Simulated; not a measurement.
# GeBr2: from a guess to a relaxed structure, part 2 of 4

The task: take a trial cell of GeBr2 to zero force and stress.

DFT PBE, scalar-relativistic, plane waves, PAW. The steps go on from the part before.

### 3 A loose first relaxation

Contents of input.yaml:

```yaml
crystal:
  lattice:
    - [3.7061481, 0.0, 0.0]
    - [0.0, 3.7061481, 0.0]
    - [0.0, 0.0, 5.24128491]
  atoms:
    - { symbol: Ge, position: [0.0, 0.0, 0.0] }
    - { symbol: Br, position: [0.0, 0.0, 0.5] }
    - { symbol: Br, position: [0.5, 0.5, 0.0] }
basis:
  ecutwfc: 420
kpoints:
  mp_grid: { grid: [6, 6, 4] }
hamiltonian:
  xc: pbe
scf:
  occupations: { method: gaussian, width: 0.1 }
  lower_state_search: "off"
output:
  forces: true
  stress: true
  eigenvalues: true
relax:
  adjacent_minimum: "off"
  f_tol: 0.04
  max_steps: 70
  cell: { stress_tol: 0.4 }
```

Started as:

```
dft run input.yaml --threads 1 --pin off --max-ram 2048MiB --backend cpu --events-out ev --progress --plain --runs-dir out
```

Standard output:

```text
Warning: RAYON_NUM_THREADS=1 ignored (pool sized by the plan → 1); use --threads N
Engine: dft, aarch64-unknown-linux-gnu
Pseudopotentials: kind: paw
Pseudopotential: Ge, paw, valence charge 14, recommended cutoff 420 eV (normal), Ge.paw
Pseudopotential: Br, paw, valence charge 7, recommended cutoff 420 eV (normal), Br.paw
Functional definition: PBE
  parameter kappa = 0.804
  parameter beta = 0.06672455060314922
  exchange = pbe_x(kappa = kappa, mu = beta*pi^2/3)
  correlation = pbe_c(beta = beta)
Crystal: 3 atoms, lattice volume = 71.992 Å³
Basis set: ecut = 420 eV, 1417 PW (Γ), exchange–correlation on 50×50×72 points (8 copies of the dense FFT grid, shifted against one another)
Bands: 18, of which v1, the nominal top of the filled ones, is band 14 counted from 1 (13 counted from 0)
Symmetry: 16 space group operations
Space group: P4/mmm (ITA 123), of the structure as read, at distance tolerance 4.2e-5 Å
k-points: 30 of 144
Non-local potential: Ge, projectors of the file, l = 0: 2, l = 1: 2, l = 2: 3, l = 3: 1
Non-local potential: Br, projectors of the file, l = 0: 2, l = 1: 2, l = 2: 2
PAW form: soft (Blöchl's): semilocal exchange-correlation on the pseudo side does not see the compensation charge
PAW one-centre angular grid: Ge, 590 points (default); XC on 64 Gauss nodes
PAW one-centre angular grid: Br, 110 points (default); XC on 64 Gauss nodes
Initial density: superposition of atomic densities (neutral atoms: chi_scale 0, normalization atom), corrected by the library's trained network
Initial wavefunctions: pseudopotential atomic-orbital guess
Functional: x = pbe(κ = 0.804, μ = 0.2195149727645171), c = pbe(β = 0.06672455060314922)
SCF iter   1: F=—  HF=-9862.030853 eV  |F-HF|=—  |Δ(HF+E_count)|=         —  Δρ=3.13e-3  dr2=1.37e-2  ethr=1.77e-3  ⟨swp⟩=6.1  Hψ=2865  notcnv=0
preconditioner: auto → none  [insulator: Δε(μ)=0.371 eV  Ē_g=11.016 eV  σ=0.100 eV  W_gap=0.99  n_scr=14 (ndim 8)  ℏωp=18.6 eV  f_vac=0.023  D(μ)=0.01/eV (n_scr^D=0)  ε∞_Penn≈3.8]
SCF iter   2: F=—  HF=-9862.026561 eV  |F-HF|=—  |Δ(HF+E_count)|=   4.29e-3  Δρ=1.22e-3  dr2=1.47e-3  ethr=4.90e-5  ⟨swp⟩=2.2  Hψ=1061  notcnv=0
SCF iter   3: F=—  HF=-9862.026193 eV  |F-HF|=—  |Δ(HF+E_count)|=   3.68e-4  Δρ=5.65e-4  dr2=1.53e-4  ethr=5.25e-6  ⟨swp⟩=2.3  Hψ=807  notcnv=0
SCF iter   4: F=—  HF=-9862.026227 eV  |F-HF|=—  |Δ(HF+E_count)|=   3.45e-5  Δρ=1.41e-4  dr2=2.12e-5  ethr=5.48e-7  ⟨swp⟩=2.1  Hψ=796  notcnv=0
SCF iter   5: F=—  HF=-9862.026269 eV  |F-HF|=—  |Δ(HF+E_count)|=   4.13e-5  Δρ=4.03e-5  dr2=7.18e-7  ethr=7.56e-8  ⟨swp⟩=2.0  Hψ=753  notcnv=0
SCF iter   6: F=-9862.026269 eV  HF=-9862.026269 eV  |F-HF|=1.01e-7  |Δ(HF+E_count)|=   4.29e-7  Δρ=1.29e-5  dr2=7.28e-8  ethr=3.57e-10  ⟨swp⟩=8.0  Hψ=3048  notcnv=0
SCF 1 converged in 6 iterations: F = -9862.026269 eV  dr2 = 7.28e-8
relax step   1: F+E_penalty+E_count = -9862.02626928 eV  Δ(F+E_penalty+E_count) = +0.000e0 eV  max|allowed force component| = 3.159e-29 eV/Å  Δτ_max = 0.0000 Å  P = +11.457 GPa  Ω = 71.992 Å³  (6 SCF iters, dr2 threshold 1.00e-7 eV, accepted)
Crystal: 3 atoms, lattice volume = 80.693 Å³
Basis set: ecut = 420 eV, 1577 PW (Γ), exchange–correlation on 50×50×72 points (8 copies of the dense FFT grid, shifted against one another)
Initial density: handed on by an earlier stage of this run
Initial wavefunctions: those handed on with the density
iter 1 solved again at ethr=2.05e-4 eV; its pass at ethr=3.10e-3 eV (dr2=5.74e-2 eV) is discarded
SCF iter   1: F=—  HF=-9862.513849 eV  |F-HF|=—  |Δ(HF+E_count)|=         —  Δρ=5.32e-3  dr2=5.76e-2  ethr=2.05e-4  ⟨swp⟩=1.7  Hψ=3346  notcnv=0
preconditioner: auto → Resta (q_TF=auto, 2.287 Å⁻¹)  ε∞=3.8  [insulator: Δε(μ)=0.207 eV  Ē_g=10.485 eV  σ=0.100 eV  W_gap=0.86  n_scr=18 (ndim 8)  ℏωp=17.5 eV  f_vac=0.034  D(μ)=0.11/eV (n_scr^D=0)  ε∞_Penn≈3.8]
SCF iter   2: F=—  HF=-9862.498091 eV  |F-HF|=—  |Δ(HF+E_count)|=   1.58e-2  Δρ=2.52e-3  dr2=1.20e-2  ethr=2.05e-4  ⟨swp⟩=2.6  Hψ=919  notcnv=0
SCF iter   3: F=—  HF=-9862.494388 eV  |F-HF|=—  |Δ(HF+E_count)|=   3.70e-3  Δρ=8.96e-4  dr2=1.14e-3  ethr=4.29e-5  ⟨swp⟩=2.5  Hψ=960  notcnv=0
SCF iter   4: F=—  HF=-9862.494141 eV  |F-HF|=—  |Δ(HF+E_count)|=   2.46e-4  Δρ=3.10e-4  dr2=1.19e-4  ethr=4.06e-6  ⟨swp⟩=2.0  Hψ=960  notcnv=0
SCF iter   5: F=—  HF=-9862.494246 eV  |F-HF|=—  |Δ(HF+E_count)|=   1.04e-4  Δρ=9.56e-5  dr2=7.55e-6  ethr=4.25e-7  ⟨swp⟩=2.0  Hψ=959  notcnv=0
SCF iter   6: F=—  HF=-9862.494261 eV  |F-HF|=—  |Δ(HF+E_count)|=   1.54e-5  Δρ=1.62e-5  dr2=3.06e-7  ethr=2.70e-8  ⟨swp⟩=2.0  Hψ=799  notcnv=0
SCF iter   7: F=-9862.494262 eV  HF=-9862.494262 eV  |F-HF|=7.50e-8  |Δ(HF+E_count)|=   7.03e-7  Δρ=5.02e-6  dr2=4.07e-8  ethr=1.07e-9  ⟨swp⟩=7.1  Hψ=2629  notcnv=0
SCF 2 converged in 7 iterations: F = -9862.494262 eV  dr2 = 4.07e-8
relax step   2: F+E_penalty+E_count = -9862.49426171 eV  Δ(F+E_penalty+E_count) = -4.680e-1 eV  max|allowed force component| = 6.048e-30 eV/Å  Δτ_max = 0.0000 Å  P = +4.319 GPa  Ω = 80.693 Å³  energy of the carried Pulay correction = -9.795e-4 eV  (7 SCF iters, dr2 threshold 3.00e-7 eV, accepted)
Crystal: 3 atoms, lattice volume = 87.077 Å³
Basis set: ecut = 420 eV, 1705 PW (Γ), exchange–correlation on 50×50×72 points (8 copies of the dense FFT grid, shifted against one another)
iter 1 solved again at ethr=9.78e-5 eV; its pass at ethr=3.10e-3 eV (dr2=2.74e-2 eV) is discarded
SCF iter   1: F=—  HF=-9862.633605 eV  |F-HF|=—  |Δ(HF+E_count)|=         —  Δρ=3.54e-3  dr2=2.75e-2  ethr=9.78e-5  ⟨swp⟩=2.0  Hψ=3278  notcnv=0
preconditioner: auto → Kerker (q_TF=auto, 2.258 Å⁻¹)  [metal: Δε(μ)=0.063 eV  Ē_g=10.100 eV  σ=0.100 eV  W_gap=0.35  n_scr=18 (ndim 8)  ℏωp=16.9 eV  f_vac=0.045  D(μ)=0.28/eV (n_scr^D=0)]
SCF iter   2: F=—  HF=-9862.627634 eV  |F-HF|=—  |Δ(HF+E_count)|=   5.97e-3  Δρ=2.02e-3  dr2=9.43e-3  ethr=9.78e-5  ⟨swp⟩=1.0  Hψ=540  notcnv=0
SCF iter   3: F=—  HF=-9862.624850 eV  |F-HF|=—  |Δ(HF+E_count)|=   2.78e-3  Δρ=8.60e-4  dr2=1.13e-3  ethr=3.37e-5  ⟨swp⟩=2.1  Hψ=852  notcnv=0
SCF iter   4: F=—  HF=-9862.624375 eV  |F-HF|=—  |Δ(HF+E_count)|=   4.74e-4  Δρ=3.68e-4  dr2=2.87e-4  ethr=4.03e-6  ⟨swp⟩=2.0  Hψ=916  notcnv=0
SCF iter   5: F=—  HF=-9862.624470 eV  |F-HF|=—  |Δ(HF+E_count)|=   9.49e-5  Δρ=1.19e-4  dr2=3.22e-5  ethr=1.02e-6  ⟨swp⟩=2.0  Hψ=804  notcnv=0
SCF iter   6: F=—  HF=-9862.624488 eV  |F-HF|=—  |Δ(HF+E_count)|=   1.82e-5  Δρ=4.50e-5  dr2=4.78e-6  ethr=1.15e-7  ⟨swp⟩=3.0  Hψ=998  notcnv=0
SCF iter   7: F=—  HF=-9862.624492 eV  |F-HF|=—  |Δ(HF+E_count)|=   4.11e-6  Δρ=1.63e-5  dr2=6.56e-7  ethr=1.71e-8  ⟨swp⟩=2.7  Hψ=937  notcnv=0
SCF iter   8: F=-9862.624493 eV  HF=-9862.624493 eV  |F-HF|=4.34e-8  |Δ(HF+E_count)|=   6.47e-7  Δρ=5.01e-6  dr2=3.29e-8  ethr=1.07e-9  ⟨swp⟩=6.5  Hψ=2591  notcnv=0
SCF 3 converged in 8 iterations: F = -9862.624493 eV  dr2 = 3.29e-8
relax step   3: F+E_penalty+E_count = -9862.62449311 eV  Δ(F+E_penalty+E_count) = -1.302e-1 eV  max|allowed force component| = 1.592e-28 eV/Å  Δτ_max = 0.0000 Å  P = +1.223 GPa  Ω = 87.077 Å³  energy of the carried Pulay correction = -1.630e-3 eV  (8 SCF iters, dr2 threshold 3.00e-7 eV, accepted)
Crystal: 3 atoms, lattice volume = 90.016 Å³
Basis set: ecut = 420 eV, 1771 PW (Γ), exchange–correlation on 50×50×72 points (8 copies of the dense FFT grid, shifted against one another)
iter 1 solved again at ethr=1.89e-5 eV; its pass at ethr=3.10e-3 eV (dr2=5.28e-3 eV) is discarded
SCF iter   1: F=—  HF=-9862.644711 eV  |F-HF|=—  |Δ(HF+E_count)|=         —  Δρ=1.54e-3  dr2=5.29e-3  ethr=1.89e-5  ⟨swp⟩=2.6  Hψ=3536  notcnv=0
preconditioner: auto → Resta (q_TF=auto, 2.246 Å⁻¹)  ε∞=3.8  [insulator: Δε(μ)=0.135 eV  Ē_g=9.922 eV  σ=0.100 eV  W_gap=0.66  n_scr=18 (ndim 8)  ℏωp=16.6 eV  f_vac=0.047  D(μ)=0.20/eV (n_scr^D=0)  ε∞_Penn≈3.8]
SCF iter   2: F=—  HF=-9862.643180 eV  |F-HF|=—  |Δ(HF+E_count)|=   1.53e-3  Δρ=6.55e-4  dr2=8.42e-4  ethr=1.89e-5  ⟨swp⟩=2.4  Hψ=891  notcnv=0
SCF iter   3: F=—  HF=-9862.642926 eV  |F-HF|=—  |Δ(HF+E_count)|=   2.54e-4  Δρ=2.42e-4  dr2=9.41e-5  ethr=3.01e-6  ⟨swp⟩=2.3  Hψ=943  notcnv=0
SCF iter   4: F=—  HF=-9862.643034 eV  |F-HF|=—  |Δ(HF+E_count)|=   1.08e-4  Δρ=8.19e-5  dr2=7.31e-6  ethr=3.36e-7  ⟨swp⟩=2.0  Hψ=925  notcnv=0
SCF iter   5: F=—  HF=-9862.643037 eV  |F-HF|=—  |Δ(HF+E_count)|=   2.54e-6  Δρ=2.72e-5  dr2=6.56e-7  ethr=2.61e-8  ⟨swp⟩=2.0  Hψ=942  notcnv=0
SCF iter   6: F=-9862.643038 eV  HF=-9862.643038 eV  |F-HF|=4.09e-8  |Δ(HF+E_count)|=   1.28e-6  Δρ=3.64e-6  dr2=1.25e-8  ethr=1.07e-9  ⟨swp⟩=6.9  Hψ=2661  notcnv=0
SCF 4 converged in 6 iterations: F = -9862.643038 eV  dr2 = 1.25e-8
relax step   4: F+E_penalty+E_count = -9862.64303783 eV  Δ(F+E_penalty+E_count) = -1.854e-2 eV  max|allowed force component| = 2.169e-29 eV/Å  Δτ_max = 0.0000 Å  P = +0.169 GPa  Ω = 90.016 Å³  energy of the carried Pulay correction = -1.913e-3 eV  (6 SCF iters, dr2 threshold 3.00e-7 eV, accepted)
Basis set: ecut = 420 eV, 1771 PW (Γ), exchange–correlation on 60×60×80 points (8 copies of the dense FFT grid, shifted against one another)
Initial wavefunctions: pseudopotential atomic-orbital guess (no wavefunctions were taken with the density)
iter 1 solved again at ethr=1.46e-6 eV; its pass at ethr=3.10e-3 eV (dr2=4.10e-4 eV) is discarded
SCF iter   1: F=—  HF=-9862.579160 eV  |F-HF|=—  |Δ(HF+E_count)|=         —  Δρ=2.51e-3  dr2=2.06e-4  ethr=1.46e-6  ⟨swp⟩=3.8  Hψ=4332  notcnv=0
preconditioner: auto → Resta (q_TF=auto, 2.246 Å⁻¹)  ε∞=3.8  [insulator: Δε(μ)=0.131 eV  Ē_g=9.901 eV  σ=0.100 eV  W_gap=0.65  n_scr=18 (ndim 8)  ℏωp=16.6 eV  f_vac=0.048  D(μ)=0.20/eV (n_scr^D=0)  ε∞_Penn≈3.8]
SCF iter   2: F=—  HF=-9862.629354 eV  |F-HF|=—  |Δ(HF+E_count)|=   5.02e-2  Δρ=1.27e-3  dr2=4.37e-5  ethr=7.36e-7  ⟨swp⟩=2.0  Hψ=973  notcnv=0
SCF iter   3: F=—  HF=-9862.646023 eV  |F-HF|=—  |Δ(HF+E_count)|=   1.67e-2  Δρ=4.96e-4  dr2=1.18e-5  ethr=1.56e-7  ⟨swp⟩=2.0  Hψ=779  notcnv=0
SCF iter   4: F=—  HF=-9862.648878 eV  |F-HF|=—  |Δ(HF+E_count)|=   2.85e-3  Δρ=1.64e-4  dr2=1.29e-6  ethr=4.21e-8  ⟨swp⟩=2.9  Hψ=953  notcnv=0
SCF iter   5: F=—  HF=-9862.649208 eV  |F-HF|=—  |Δ(HF+E_count)|=   3.29e-4  Δρ=3.10e-5  dr2=5.33e-8  ethr=4.62e-9  ⟨swp⟩=2.0  Hψ=940  notcnv=0
SCF iter   6: F=—  HF=-9862.649220 eV  |F-HF|=—  |Δ(HF+E_count)|=   1.20e-5  Δρ=5.43e-6  dr2=4.04e-9  ethr=1.90e-10  ⟨swp⟩=3.0  Hψ=992  notcnv=0
SCF iter   7: F=-9862.649220 eV  HF=-9862.649220 eV  |F-HF|=3.12e-9  |Δ(HF+E_count)|=   3.55e-7  Δρ=6.90e-7  dr2=4.41e-10  ethr=6.86e-12  ⟨swp⟩=5.1  Hψ=1978  notcnv=0
SCF 5 converged in 7 iterations: F = -9862.649220 eV  dr2 = 4.41e-10
relax step   5: F+E_penalty+E_count = -9862.64921986 eV  Δ(F+E_penalty+E_count) = -6.182e-3 eV  max|allowed force component| = 2.598e-29 eV/Å  Δτ_max = 0.0000 Å  P = +0.320 GPa  Ω = 90.016 Å³  stress off target by 5.59e-1 GPa  SCF on the basis re-selected at this cell (its energy is not comparable with the rows above)  (7 SCF iters)
basis re-selected at this cell: Δ(F+E_penalty+E_count) = -6.182e-3 eV, ΔP = +0.150 GPa vs the last step (what re-selecting the basis moved, of the pressure what is left beyond the Pulay correction that the steps carried, after the strain that the cell walked since its last selection, with what the two solves' SCF thresholds leave and, on support functions, any second-order correction that the steps lacked; it is no measure of the basis error at this ecutwfc). The dense FFT grid was sized anew with the basis: this SCF ran on 30×30×40 points, the steps before it on 25×25×36, so part of this shift can come from that change (see relax.cell in the input reference). This SCF's stress stands 5.59e-1 GPa from its target on what of the cell is left free (relax.cell.stress_tol is 4.00e-1 GPa) and its largest allowed force component is 2.60e-29 eV/Å (relax.f_tol is 4.00e-2 eV/Å): not within both, so this SCF does not close the relaxation
Crystal: 3 atoms, lattice volume = 91.048 Å³
Basis set: ecut = 420 eV, 1785 PW (Γ), exchange–correlation on 60×60×80 points (8 copies of the dense FFT grid, shifted against one another)
iter 1 solved again at ethr=2.57e-6 eV; its pass at ethr=3.10e-3 eV (dr2=7.19e-4 eV) is discarded
SCF iter   1: F=—  HF=-9862.651822 eV  |F-HF|=—  |Δ(HF+E_count)|=         —  Δρ=5.92e-4  dr2=7.50e-4  ethr=2.57e-6  ⟨swp⟩=2.8  Hψ=3436  notcnv=0
preconditioner: auto → Resta (q_TF=auto, 2.242 Å⁻¹)  ε∞=3.8  [insulator: Δε(μ)=0.139 eV  Ē_g=9.863 eV  σ=0.100 eV  W_gap=0.67  n_scr=18 (ndim 8)  ℏωp=16.5 eV  f_vac=0.050  D(μ)=0.19/eV (n_scr^D=0)  ε∞_Penn≈3.8]
SCF iter   2: F=—  HF=-9862.651613 eV  |F-HF|=—  |Δ(HF+E_count)|=   2.09e-4  Δρ=2.65e-4  dr2=1.26e-4  ethr=2.57e-6  ⟨swp⟩=2.4  Hψ=860  notcnv=0
SCF iter   3: F=—  HF=-9862.651557 eV  |F-HF|=—  |Δ(HF+E_count)|=   5.61e-5  Δρ=1.06e-4  dr2=1.54e-5  ethr=4.50e-7  ⟨swp⟩=2.4  Hψ=966  notcnv=0
SCF iter   4: F=—  HF=-9862.651556 eV  |F-HF|=—  |Δ(HF+E_count)|=   5.55e-7  Δρ=3.88e-5  dr2=1.70e-6  ethr=5.50e-8  ⟨swp⟩=2.0  Hψ=908  notcnv=0
SCF iter   5: F=-9862.651557 eV  HF=-9862.651557 eV  |F-HF|=1.70e-7  |Δ(HF+E_count)|=   5.54e-7  Δρ=1.21e-5  dr2=1.22e-7  ethr=1.07e-9  ⟨swp⟩=7.0  Hψ=2711  notcnv=0
SCF 6 converged in 5 iterations: F = -9862.651557 eV  dr2 = 1.22e-7
relax step   6: F+E_penalty+E_count = -9862.65155704 eV  Δ(F+E_penalty+E_count) = -2.337e-3 eV  max|allowed force component| = 6.574e-32 eV/Å  Δτ_max = 0.0000 Å  P = +0.066 GPa  Ω = 91.048 Å³  energy of the carried Pulay correction = -9.559e-5 eV  (5 SCF iters, dr2 threshold 3.00e-7 eV, accepted)
Basis set: ecut = 420 eV, 1785 PW (Γ), exchange–correlation on 60×60×72 points (8 copies of the dense FFT grid, shifted against one another)
iter 1 solved again at ethr=4.92e-7 eV; its pass at ethr=3.10e-3 eV (dr2=1.38e-4 eV) is discarded
SCF iter   1: F=—  HF=-9862.647589 eV  |F-HF|=—  |Δ(HF+E_count)|=         —  Δρ=3.24e-4  dr2=2.41e-6  ethr=4.92e-7  ⟨swp⟩=3.9  Hψ=4385  notcnv=0
preconditioner: auto → Resta (q_TF=auto, 2.242 Å⁻¹)  ε∞=3.8  [insulator: Δε(μ)=0.137 eV  Ē_g=9.856 eV  σ=0.100 eV  W_gap=0.67  n_scr=18 (ndim 8)  ℏωp=16.5 eV  f_vac=0.047  D(μ)=0.20/eV (n_scr^D=0)  ε∞_Penn≈3.8]
SCF iter   2: F=—  HF=-9862.650586 eV  |F-HF|=—  |Δ(HF+E_count)|=   3.00e-3  Δρ=1.63e-4  dr2=6.19e-7  ethr=8.59e-9  ⟨swp⟩=2.0  Hψ=950  notcnv=0
SCF iter   3: F=—  HF=-9862.651613 eV  |F-HF|=—  |Δ(HF+E_count)|=   1.03e-3  Δρ=2.69e-5  dr2=4.24e-8  ethr=2.21e-9  ⟨swp⟩=2.2  Hψ=909  notcnv=0
SCF iter   4: F=—  HF=-9862.651641 eV  |F-HF|=—  |Δ(HF+E_count)|=   2.77e-5  Δρ=3.16e-6  dr2=6.12e-9  ethr=1.52e-10  ⟨swp⟩=2.0  Hψ=955  notcnv=0
SCF iter   5: F=-9862.651641 eV  HF=-9862.651641 eV  |F-HF|=3.69e-9  |Δ(HF+E_count)|=   1.68e-7  Δρ=1.10e-6  dr2=1.81e-9  ethr=6.86e-12  ⟨swp⟩=6.1  Hψ=2419  notcnv=0
SCF 7 converged in 5 iterations: F = -9862.651641 eV  dr2 = 1.81e-9
relax step   7: F+E_penalty+E_count = -9862.65164111 eV  Δ(F+E_penalty+E_count) = -8.407e-5 eV  max|allowed force component| = 9.861e-32 eV/Å  Δτ_max = 0.0000 Å  P = +0.065 GPa  Ω = 91.048 Å³  stress off target by 7.76e-2 GPa  SCF on the basis re-selected at this cell (its energy is not comparable with the rows above)  (5 SCF iters)
basis re-selected at this cell: Δ(F+E_penalty+E_count) = -8.407e-5 eV, ΔP = -0.002 GPa vs the last step (what re-selecting the basis moved, of the pressure what is left beyond the Pulay correction that the steps carried, after the strain that the cell walked since its last selection, with what the two solves' SCF thresholds leave and, on support functions, any second-order correction that the steps lacked; it is no measure of the basis error at this ecutwfc). The dense FFT grid was sized anew with the basis: this SCF ran on 30×30×36 points, the steps before it on 30×30×40, so part of this shift can come from that change (see relax.cell in the input reference). This SCF's stress stands 7.76e-2 GPa from its target on what of the cell is left free (relax.cell.stress_tol is 4.00e-1 GPa) and its largest allowed force component is 9.86e-32 eV/Å (relax.f_tol is 4.00e-2 eV/Å): within both
SCF converged after 5 iterations
Free energy (F): -9862.651641 eV
Harris-Foulkes:  -9862.651641 eV  (|F-HF|=3.69e-9)
Internal energy: -9862.650660 eV  (E = F + TS)
E sigma→0 (E₀):  -9862.651150 eV
Entropy (-TS):   -0.000981 eV (-0.327 meV/atom)
Fermi energy:    3.969269 eV
--- Per-component energies (eV) ---
  E_band       = -250.984194
  E_kinetic    = 372.830465
  E_local      = -3361.154643  (includes V_loc(G=0)·N_el)
  E_nonlocal   = 552.626331
  E_hartree    = 1388.187774
  E_xc         = -602.288075
  E_vxc        = -268.430017  (∫ρ·V_xc dr)
  E_paw        = -6506.285515  (= ΣΔE_a)
  E_vpaw       = -323.233488  (= ΣTr[D̂ρ^β])
  E_aug_tail   = 0.000277  (compensation charges beyond the density's cutoff)
  E_ewald      = -1706.567274
  E_smearing   = -0.000981  (= −TS)
  E_closure    = 0.000000  (closes the sum)
  Σ components = -9862.651641   (vs F -9862.651641, Δ=0.00e0)
--- Forces (eV/Å), atoms counted from 1 ---
  atom   1  Ge    -0.00000000     0.00000000     0.00000000
  atom   2  Br     0.00000000    -0.00000000     0.00000000
  atom   3  Br     0.00000000     0.00000000     0.00000000
  max |Σ_I F_I| component: 4.93e-32 eV/Å
--- Stress (GPa, compression-positive) ---
        0.058040       0.000000       0.000000
        0.000000       0.058040       0.000000
        0.000000       0.000000       0.077577
  P = ⅓ Tr σ = 0.0646 GPa (0.646 kbar)
--- Band table (eV; the first three rows and the last of 30) ---
  k-point 0: bands = ["-21.4620", "-21.4593", "-21.4187", "-21.4176", "-21.4176", "-11.6019", "-10.1984", "-2.9290", "-1.1013", "0.0659", "0.0659", "1.9783", "2.7662", "2.7662", "7.9289", "7.9289", "8.4606", "9.1342"]
  k-point 1: bands = ["-21.4620", "-21.4593", "-21.4179", "-21.4176", "-21.4176", "-11.5465", "-10.2522", "-3.6645", "0.1258", "0.1258", "0.1528", "2.1099", "2.6707", "2.6707", "7.6933", "7.6933", "8.1126", "8.5967"]
  k-point 2: bands = ["-21.4620", "-21.4593", "-21.4177", "-21.4177", "-21.4172", "-11.4851", "-10.3127", "-4.0929", "0.1903", "0.1903", "0.9264", "2.5697", "2.5697", "2.9691", "5.9253", "7.5071", "7.5071", "8.7599"]
  k-point 29: bands = ["-21.4644", "-21.4571", "-21.4184", "-21.4184", "-21.4142", "-11.0274", "-10.1363", "-4.3989", "-1.2784", "-1.2784", "1.4377", "1.6384", "1.6384", "3.1417", "5.6759", "8.1706", "8.1706", "11.6001"]
--- Relaxed structure (5 steps of the walk, 5 accepted, 2 SCFs on fresh bases) ---
  F+E_penalty+E_count = -9862.65164111 eV   max|allowed force component| = 9.861e-32 eV/Å   (the final SCF, on the basis selected at the relaxed cell)
  cell:  # Å, volume = 91.0481 Å³
    - [4.114273569882522, 1.0294851110251912e-33, 0.0]
    - [-3.4316170367506376e-34, 4.114273569882522, 0.0]
    - [0.0, 0.0, 5.378786701417433]
  atoms:
    - { symbol: Ge, position: [-6.098404531700817e-33, 2.782674489239705e-34, 0.0] }
    - { symbol: Br, position: [-6.8429264301501015e-34, -1.3423655568001017e-34, 0.5] }
    - { symbol: Br, position: [0.5, 0.5, 0.0] }
```

It took 18 s on 1 thread of Arm Neoverse V2, shared host; peak memory 0.35 GiB.

Step by step:

| step | E - E(step 1) (eV/cell) | largest force component (eV/Å) | pressure (GPa) | volume (Å³) |
| --- | --- | --- | --- | --- |
| 1 | 0.0000 | 0.0000 | 11.46 | 71.99 |
| 2 | -0.4680 | 0.0000 | 4.32 | 80.69 |
| 3 | -0.5982 | 0.0000 | 1.22 | 87.08 |
| 4 | -0.6168 | 0.0000 | 0.17 | 90.02 |
| 5 | -0.6230 | 0.0000 | 0.32 | 90.02 |
| 6 | -0.6253 | 0.0000 | 0.07 | 91.05 |
| 7 | -0.6254 | 0.0000 | 0.06 | 91.05 |

Step 1 is the start. Steps 5, 7 each repeat the geometry before them on a plane-wave basis chosen anew, so the energy can jump there without any move.

|  | before | after | change |
| --- | --- | --- | --- |
| a (Å) | 3.706 | 4.114 | +11.0 % |
| b (Å) | 3.706 | 4.114 | +11.0 % |
| c (Å) | 5.241 | 5.379 | +2.6 % |
| volume (Å³/atom) | 24.00 | 30.35 | +26.5 % |
| shortest distance (Å) | 2.621 | 2.689 | +2.6 % |
| space group (0.01 Å) | P4/mmm | P4/mmm | same |

The run keeps the 16 symmetry operations of the start, so it could not have lowered the symmetry.

(Continued in part 3 of 4.)
